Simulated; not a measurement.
# CuF (P4/mmm): reference runs

Aim: a first look at CuF with PBE, on the cell as given.

All numbers are computed with an electronic-structure code; they aren't measurements. Logs are shortened: lines on timing, memory, paths and dates and some standing lists are left out, and cuts for length are marked.

## 1. The cell of the first run

It takes space group P4/mmm (No. 123, tetragonal). Conventional cell: a = 2.471 Å, b = 2.471 Å, c = 3.417 Å, α = 90.00°, β = 90.00°, γ = 90.00°. Cu (site symmetry 4/mmm) has 8 F at 2.44 Å and 4 Cu at 2.47 Å as nearest neighbours. Around F (site symmetry 4/mmm) lie 8 Cu at 2.44 Å and 4 F at 2.47 Å.

The cell was built by a generator and needn't be a form met in nature.

## 2. Single point, PBE

Contents of input.yaml:

```yaml
crystal:
  lattice:
    - [2.47100655, 0.0, 0.0]
    - [0.0, 2.47100655, 0.0]
    - [0.0, 0.0, 3.41650139]
  atoms:
    - { symbol: Cu, position: [0.0, 0.0, 0.0] }
    - { symbol: F, position: [0.5, 0.5, 0.5] }
hamiltonian:
  xc: pbe
  pseudopotentials: { kind: paw }
kpoints:
  mp_grid: { grid: [11, 11, 8] }
scf:
  occupations: { method: fermi_dirac, width: 0.05 }
output:
  forces: true
  stress: true
  eigenvalues: true
```

Potentials or basis: built-in PAW.

The run is started by

```bash
$ dft run input.yaml --threads 2 --pin off --max-ram 5632MiB --backend cpu --events-out ev --progress --plain --runs-dir out
```

Output:

```text
Warning: RAYON_NUM_THREADS=2 ignored (pool sized by the plan → 2); use --threads N
Engine: dft, x86_64-unknown-linux-gnu
Pseudopotentials: kind: paw
Pseudopotential: Cu, paw, valence charge 19, recommended cutoff 420 eV (normal), Cu.paw
Pseudopotential: F, paw, valence charge 7, recommended cutoff 420 eV (normal), F.paw
Functional definition: PBE
  parameter kappa = 0.804
  parameter beta = 0.06672455060314922
  exchange = pbe_x(kappa = kappa, mu = beta*pi^2/3)
  correlation = pbe_c(beta = beta)
Crystal: 2 atoms, lattice volume = 20.861 Å³
Basis set: ecut = 420 eV, 387 PW (Γ), exchange–correlation on 36×36×48 points (8 copies of the dense FFT grid, shifted against one another)
Bands: 17, of which v1, the nominal top of the filled ones, is band 13 counted from 1 (12 counted from 0)
Symmetry: 16 space group operations
Space group: P4/mmm (ITA 123), of the structure as read, at distance tolerance 2.8e-5 Å
k-points: 105 of 968
Non-local potential: Cu, projectors of the file, l = 0: 3, l = 1: 2, l = 2: 3, l = 3: 1
Non-local potential: F, projectors of the file, l = 0: 2, l = 1: 2, l = 2: 1
PAW form: soft (Blöchl's): semilocal exchange-correlation on the pseudo side does not see the compensation charge
PAW one-centre angular grid: Cu, 590 points (default); XC on 64 Gauss nodes
PAW one-centre angular grid: F, 110 points (default); XC on 64 Gauss nodes
Initial density: superposition of atomic densities (neutral atoms: chi_scale 0, normalization atom), corrected by the library's trained network
Initial wavefunctions: pseudopotential atomic-orbital guess
Functional: x = pbe(κ = 0.804, μ = 0.2195149727645171), c = pbe(β = 0.06672455060314922)
SCF iter   1: F=—  HF=-7431.933637 eV  |F-HF|=—  |Δ(HF+E_count)|=         —  Δρ=1.02e-2  dr2=1.67e-2  ethr=1.77e-3  ⟨swp⟩=5.6  Hψ=7722  notcnv=0
preconditioner: auto → none  [metal: Δε(μ)=0.004 eV  Ē_g=14.777 eV  σ=0.050 eV  W_gap=0.02  n_scr=6 (ndim 8)  ℏωp=34.5 eV  f_vac=0.003  D(μ)=0.47/eV (n_scr^D=2)  sad-step TF]
SCF iter   2: F=—  HF=-7431.932102 eV  |F-HF|=—  |Δ(HF+E_count)|=   1.53e-3  Δρ=6.35e-3  dr2=8.28e-3  ethr=6.43e-5  ⟨swp⟩=1.0  Hψ=2626  notcnv=0
SCF iter   3: F=—  HF=-7431.930213 eV  |F-HF|=—  |Δ(HF+E_count)|=   1.89e-3  Δρ=1.26e-3  dr2=2.34e-4  ethr=3.18e-5  ⟨swp⟩=2.1  Hψ=2252  notcnv=0
SCF iter   4: F=—  HF=-7431.930165 eV  |F-HF|=—  |Δ(HF+E_count)|=   4.79e-5  Δρ=7.65e-4  dr2=5.82e-5  ethr=9.00e-7  ⟨swp⟩=2.3  Hψ=2940  notcnv=0
SCF iter   5: F=—  HF=-7431.930015 eV  |F-HF|=—  |Δ(HF+E_count)|=   1.50e-4  Δρ=1.76e-4  dr2=2.99e-6  ethr=2.24e-7  ⟨swp⟩=2.0  Hψ=2311  notcnv=0
SCF iter   6: F=—  HF=-7431.930015 eV  |F-HF|=—  |Δ(HF+E_count)|=   4.97e-7  Δρ=4.16e-5  dr2=1.57e-7  ethr=1.15e-8  ⟨swp⟩=2.0  Hψ=2351  notcnv=0
SCF iter   7: F=-7431.930015 eV  HF=-7431.930015 eV  |F-HF|=1.38e-9  |Δ(HF+E_count)|=   2.58e-8  Δρ=4.90e-6  dr2=2.18e-9  ethr=3.85e-10  ⟨swp⟩=4.2  Hψ=6268  notcnv=0
SCF 1 converged in 7 iterations: F = -7431.930015 eV  dr2 = 2.18e-9
SCF converged after 7 iterations
Free energy (F): -7431.930015 eV
Harris-Foulkes:  -7431.930015 eV  (|F-HF|=1.38e-9)
Internal energy: -7431.926273 eV  (E = F + TS)
E sigma→0 (E₀):  -7431.928144 eV
Entropy (-TS):   -0.003741 eV (-1.871 meV/atom)
Fermi energy:    10.770897 eV
--- Per-component energies (eV) ---
  E_band       = -436.125143
  E_kinetic    = 505.700144
  E_local      = -4964.401897  (includes V_loc(G=0)·N_el)
  E_nonlocal   = 480.730645
  E_hartree    = 2150.210498
  E_xc         = -166.353224
  E_vxc        = -213.838922  (∫ρ·V_xc dr)
  E_paw        = -1877.766741  (= ΣΔE_a)
  E_vpaw       = -544.741486  (= ΣTr[D̂ρ^β])
  E_aug_tail   = 0.002187  (compensation charges beyond the density's cutoff)
  E_ewald      = -3560.047885
  E_smearing   = -0.003741  (= −TS)
  E_closure    = 0.000000  (closes the sum)
  Σ components = -7431.930015   (vs F -7431.930015, Δ=0.00e0)
--- Forces (eV/Å), atoms counted from 1 ---
  atom   1  Cu    -0.00000000    -0.00000000     0.00000000
  atom   2  F      0.00000000    -0.00000000     0.00000000
  max |Σ_I F_I| component: 3.35e-30 eV/Å
--- Stress (GPa, compression-positive) ---
       12.057354       0.000000       0.000000
        0.000000      12.057354       0.000000
        0.000000       0.000000     -10.886008
  P = ⅓ Tr σ = 4.4096 GPa (44.096 kbar)
--- Band table (eV; the first three rows and the last of 105) ---
  k-point 0: bands = ["-100.1934", "-57.6352", "-57.6352", "-57.4796", "-12.5239", "5.6642", "7.1009", "8.1470", "8.1571", "8.1571", "9.9569", "10.1830", "10.1830", "10.3778", "22.5528", "24.6421", "30.3325"]
  k-point 1: bands = ["-100.1934", "-57.6352", "-57.6352", "-57.4798", "-12.5048", "4.8978", "7.8326", "8.1123", "8.1123", "8.1517", "10.2427", "10.2441", "10.2441", "10.3782", "21.2000", "26.0403", "30.4284"]
  k-point 2: bands = ["-100.1935", "-57.6352", "-57.6352", "-57.4803", "-12.4584", "3.9081", "8.0132", "8.0132", "8.1631", "8.5798", "10.3793", "10.3830", "10.3830", "11.2099", "19.2338", "28.1926", "30.7073"]
  k-point 104: bands = ["-100.1784", "-57.7114", "-57.7114", "-57.4658", "-11.2154", "5.3375", "5.3488", "5.4739", "9.8189", "10.1893", "10.2277", "10.2708", "10.7616", "17.2865", "17.9642", "20.3974", "23.9391"]
```

Run time: 2.3 s. Hardware: 2 threads of Intel Xeon at 2.50GHz (Skylake/Cascade Lake), shared host; peak memory 0.34 GiB.

What came out:

| Property | Result |
| --- | --- |
| Free energy | -7431.9300 eV |
| Pressure | 4.4 GPa |
| Band gap on the k mesh | none (metal or under the smearing width) |

Levels at points of the mesh, in eV from the Fermi level:
| k point | band 9 | band 10 | band 11 | band 12 | band 13 | band 14 | band 15 | band 16 | band 17 |
| --- | --- | --- | --- | --- | --- | --- | --- | --- | --- |
| (0.00, 0.00, 0.00) | -2.61 | -2.61 | -0.81 | -0.59 | -0.59 | -0.39 | 11.78 | 13.87 | 19.56 |
| (0.00, 0.00, -0.50) | -2.59 | -1.76 | -0.39 | -0.21 | -0.21 | 2.77 | 5.59 | 19.49 | 19.49 |

Caveat: the pressure holds a Pulay correction of +0.7 GPa for the finite cutoff; the run has no spin polarisation; semilocal functionals often make such compounds metallic where correlation or magnetic order opens a gap, which also shifts bond lengths.
